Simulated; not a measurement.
# SnGeSe2: properties of a relaxed candidate, part 3 of 4

This session takes a relaxed cell of SnGeSe2 and sets out to compute bands, density of states and charges, tighten the relaxation, test it by its phonons and get its elastic tensor.

DFT PBE, scalar-relativistic, plane waves, PAW. The steps go on from the part before.

**5. Zone-centre modes**

The input, input.yaml:

```yaml
crystal:
  lattice:
    - [2.5013240579, 1.4441401181, 5.4198957263]
    - [-2.5013240579, 1.4441401181, 5.4198957263]
    - [0.0, -2.8882802363, 5.4198957263]
  atoms:
    - { symbol: Sn, position: [0.218192278, 0.218192278, 0.218192278] }
    - { symbol: Ge, position: [0.7288869843, 0.7288869843, 0.7288869843] }
    - { symbol: Se, position: [0.8857716178, 0.8857716178, 0.8857716178] }
    - { symbol: Se, position: [0.38828602, 0.38828602, 0.38828602] }
basis:
  ecutwfc: 420
kpoints:
  mp_grid: { grid: [6, 6, 6] }
hamiltonian:
  xc: pbe
scf:
  occupations: { method: fixed }
output:
  eigenvalues: true
phonons:
  method: dfpt
  dielectric: true
  rigid_motions: translations
  eigenvectors: true
```

On the command line:

```sh
$ dft run input.yaml --threads 1 --pin off --max-ram 2560MiB --backend cpu --events-out ev --progress --plain --runs-dir out
```

Standard output:

```text
Warning: RAYON_NUM_THREADS=1 ignored (pool sized by the plan → 1); use --threads N
Engine: dft, aarch64-unknown-linux-gnu
Pseudopotentials: kind: paw
Pseudopotential: Sn, paw, valence charge 14, recommended cutoff 420 eV (normal), Sn.paw
Pseudopotential: Ge, paw, valence charge 14, recommended cutoff 420 eV (normal), Ge.paw
Pseudopotential: Se, paw, valence charge 16, recommended cutoff 420 eV (normal), Se.paw
Functional definition: PBE
  parameter kappa = 0.804
  parameter beta = 0.06672455060314922
  exchange = pbe_x(kappa = kappa, mu = beta*pi^2/3)
  correlation = pbe_c(beta = beta)
Crystal: 4 atoms, lattice volume = 117.469 Å³
Basis set: ecut = 420 eV, 2323 PW (Γ), exchange–correlation on 90×90×90 points (8 copies of the dense FFT grid, shifted against one another)
Bands: 36, of which v1, the nominal top of the filled ones, is band 30 counted from 1 (29 counted from 0)
Symmetry: 6 space group operations
k-points: 68 of 216 (irreducible under 2 space group operations, time reversal used)
Non-local potential: Sn, projectors of the file, l = 0: 2, l = 1: 2, l = 2: 2, l = 3: 2
Non-local potential: Ge, projectors of the file, l = 0: 2, l = 1: 2, l = 2: 3, l = 3: 1
Non-local potential: Se, projectors of the file, l = 0: 2, l = 1: 2, l = 2: 3, l = 3: 1
PAW form: soft (Blöchl's): semilocal exchange-correlation on the pseudo side does not see the compensation charge
PAW one-centre angular grid: Sn, 590 points (default); XC on 64 Gauss nodes
PAW one-centre angular grid: Ge, 590 points (default); XC on 64 Gauss nodes
PAW one-centre angular grid: Se, 590 points (default); XC on 64 Gauss nodes
Initial density: superposition of atomic densities (neutral atoms: chi_scale 0, normalization atom), corrected by the library's trained network
Initial wavefunctions: pseudopotential atomic-orbital guess
Functional: x = pbe(κ = 0.804, μ = 0.2195149727645171), c = pbe(β = 0.06672455060314922)
SCF iter   1: F=—  HF=-21258.195637 eV  |F-HF|=—  |Δ(HF+E_count)|=         —  Δρ=1.82e-3  dr2=9.08e-3  ethr=1.77e-3  ⟨swp⟩=5.0  Hψ=8180  notcnv=0  defer=266
preconditioner: auto → Resta (q_TF=auto, 2.439 Å⁻¹)  ε∞=4.3  [insulator: Δε(μ)=1.036 eV  Ē_g=8.391 eV  n_scr=28 (ndim 8)  ℏωp=15.3 eV  f_vac=0.066  ε∞_Penn≈4.3]
SCF iter   2: F=—  HF=-21258.193469 eV  |F-HF|=—  |Δ(HF+E_count)|=   2.17e-3  Δρ=9.73e-4  dr2=2.05e-3  ethr=1.51e-5  ⟨swp⟩=2.2  Hψ=4005  notcnv=0  defer=272
SCF iter   3: F=—  HF=-21258.193612 eV  |F-HF|=—  |Δ(HF+E_count)|=   1.43e-4  Δρ=3.68e-4  dr2=3.33e-4  ethr=3.41e-6  ⟨swp⟩=3.0  Hψ=4517  notcnv=0  defer=272
SCF iter   4: F=—  HF=-21258.193678 eV  |F-HF|=—  |Δ(HF+E_count)|=   6.62e-5  Δρ=1.54e-4  dr2=4.77e-5  ethr=5.54e-7  ⟨swp⟩=2.0  Hψ=3826  notcnv=0  defer=268
SCF iter   5: F=—  HF=-21258.193715 eV  |F-HF|=—  |Δ(HF+E_count)|=   3.71e-5  Δρ=6.43e-5  dr2=6.46e-6  ethr=7.95e-8  ⟨swp⟩=2.0  Hψ=3701  notcnv=0  defer=107
SCF iter   6: F=—  HF=-21258.193720 eV  |F-HF|=—  |Δ(HF+E_count)|=   4.97e-6  Δρ=2.92e-5  dr2=1.46e-6  ethr=1.08e-8  ⟨swp⟩=2.0  Hψ=3713  notcnv=0  defer=107
SCF iter   7: F=—  HF=-21258.193701 eV  |F-HF|=—  |Δ(HF+E_count)|=   1.95e-5  Δρ=1.04e-5  dr2=1.67e-7  ethr=2.44e-9  ⟨swp⟩=2.0  Hψ=3701  notcnv=0  defer=107
SCF iter   8: F=—  HF=-21258.193701 eV  |F-HF|=—  |Δ(HF+E_count)|=   1.23e-7  Δρ=3.58e-6  dr2=1.98e-8  ethr=2.78e-10  ⟨swp⟩=2.0  Hψ=4381  notcnv=0  defer=107
SCF iter   9: F=—  HF=-21258.193701 eV  |F-HF|=—  |Δ(HF+E_count)|=   4.45e-8  Δρ=1.00e-6  dr2=1.37e-9  ethr=3.30e-11  ⟨swp⟩=2.0  Hψ=4381  notcnv=0  defer=107
SCF iter  10: F=—  HF=-21258.193701 eV  |F-HF|=—  |Δ(HF+E_count)|=   3.27e-9  Δρ=3.72e-7  dr2=2.14e-10  ethr=2.28e-12  ⟨swp⟩=2.0  Hψ=4041  notcnv=0  defer=107
SCF iter  11: F=-21258.193701 eV  HF=-21258.193701 eV  |F-HF|=4.00e-11  |Δ(HF+E_count)|=  2.18e-11  Δρ=1.43e-7  dr2=3.63e-11  ethr=1.00e-12  ⟨swp⟩=12.6  Hψ=14703  notcnv=0
SCF 1 converged in 11 iterations: F = -21258.193701 eV  dr2 = 3.63e-11
NSCF: frozen V_eff on 5 k-points
DFPT response loops at Γ: preconditioner auto → Resta (q_TF=auto, 2.439 Å⁻¹)  ε∞=7.8 (no band partly filled); β = 1.00, the filter's whole step (`scf.mixing.beta` (0.50) is not read by the response loops at its default; to damp them type it under 1.00, their step now; it binds the ground state too); Broyden in place of MSR1
Step cancelled. What follows is not a result of the run: it is the report of the last solve that finished, which converged after 11 SCF iterations.
Free energy (F): -21258.193701 eV
Harris-Foulkes:  -21258.193701 eV  (|F-HF|=4.00e-11)
Internal energy: -21258.193701 eV  (E = F + TS)
E sigma→0 (E₀):  -21258.193701 eV
Fermi energy:    6.859829 eV
--- Per-component energies (eV) ---
  E_band       = -1105.698803
  E_kinetic    = 528.827117
  E_local      = -8811.044392  (includes V_loc(G=0)·N_el)
  E_nonlocal   = -810.796449
  E_hartree    = 4278.342601
  E_xc         = -665.612025
  E_vxc        = -354.893933  (∫ρ·V_xc dr)
  E_paw        = -9969.669672  (= ΣΔE_a)
  E_vpaw       = -214.475447  (= ΣTr[D̂ρ^β])
  E_aug_tail   = -0.000882  (compensation charges beyond the density's cutoff)
  E_ewald      = -5808.239999
  E_smearing   = -0.000000  (= −TS)
  E_closure    = -0.000000  (closes the sum)
  Σ components = -21258.193701   (vs F -21258.193701, Δ=0.00e0)
--- Band table (eV; the first three rows and the last of 68) ---
  k-point 0: bands = ["-40.6071", "-40.5993", "-40.5993", "-40.5861", "-40.5861", "-40.5467", "-40.5467", "-40.5337", "-40.5337", "-40.5312", "-17.9675", "-17.9675", "-17.9214", "-17.9214", "-17.9178", "-14.4445", "-14.4445", "-14.4085", "-14.3955", "-14.3955", "-6.7383", "-5.3089", "-0.1109", "1.5671", "3.0065", "3.5567", "3.5567", "4.8025", "4.8025", "5.4145", "8.0393", "8.0393", "8.8578", "8.8578", "9.9177", "11.1923"]
  k-point 1: bands = ["-40.6071", "-40.5993", "-40.5993", "-40.5861", "-40.5861", "-40.5467", "-40.5467", "-40.5337", "-40.5337", "-40.5312", "-17.9675", "-17.9673", "-17.9214", "-17.9214", "-17.9176", "-14.4455", "-14.4436", "-14.4073", "-14.3958", "-14.3956", "-6.6212", "-5.3481", "-0.3416", "1.0508", "2.8471", "3.4735", "4.2115", "4.5000", "4.8009", "5.7119", "7.9343", "8.4864", "9.0279", "9.4334", "10.6843", "10.9636"]
  k-point 2: bands = ["-40.6071", "-40.5993", "-40.5993", "-40.5861", "-40.5861", "-40.5467", "-40.5467", "-40.5337", "-40.5337", "-40.5312", "-17.9677", "-17.9671", "-17.9214", "-17.9214", "-17.9174", "-14.4474", "-14.4416", "-14.4049", "-14.3963", "-14.3957", "-6.3133", "-5.4984", "-0.7405", "0.2795", "3.0336", "3.3640", "3.9875", "4.1400", "5.1126", "6.5290", "8.4053", "9.2545", "9.5809", "10.5796", "10.5902", "11.3412"]
  k-point 67: bands = ["-40.6071", "-40.5993", "-40.5993", "-40.5861", "-40.5861", "-40.5467", "-40.5467", "-40.5337", "-40.5337", "-40.5312", "-17.9675", "-17.9675", "-17.9213", "-17.9213", "-17.9177", "-14.4445", "-14.4445", "-14.4081", "-14.3954", "-14.3954", "-6.2725", "-5.9168", "-0.1541", "0.9924", "3.8659", "3.8659", "4.1321", "4.1321", "4.9122", "5.4988", "8.8140", "8.8140", "9.3524", "9.3524", "9.6105", "9.9631"]
End of that report.
Error: SIGTERM received: cancelled by the caller after 290 completed visits to k-points in the stopped stage of the field's basis
The harmonic force constants that this run solved are whole in <dir>
```

Run time: 8.1 min. Hardware: 1 thread of Arm Neoverse V2, shared host.

The run hit its time limit, so its numbers aren't used.

(Continued in part 4 of 4.)
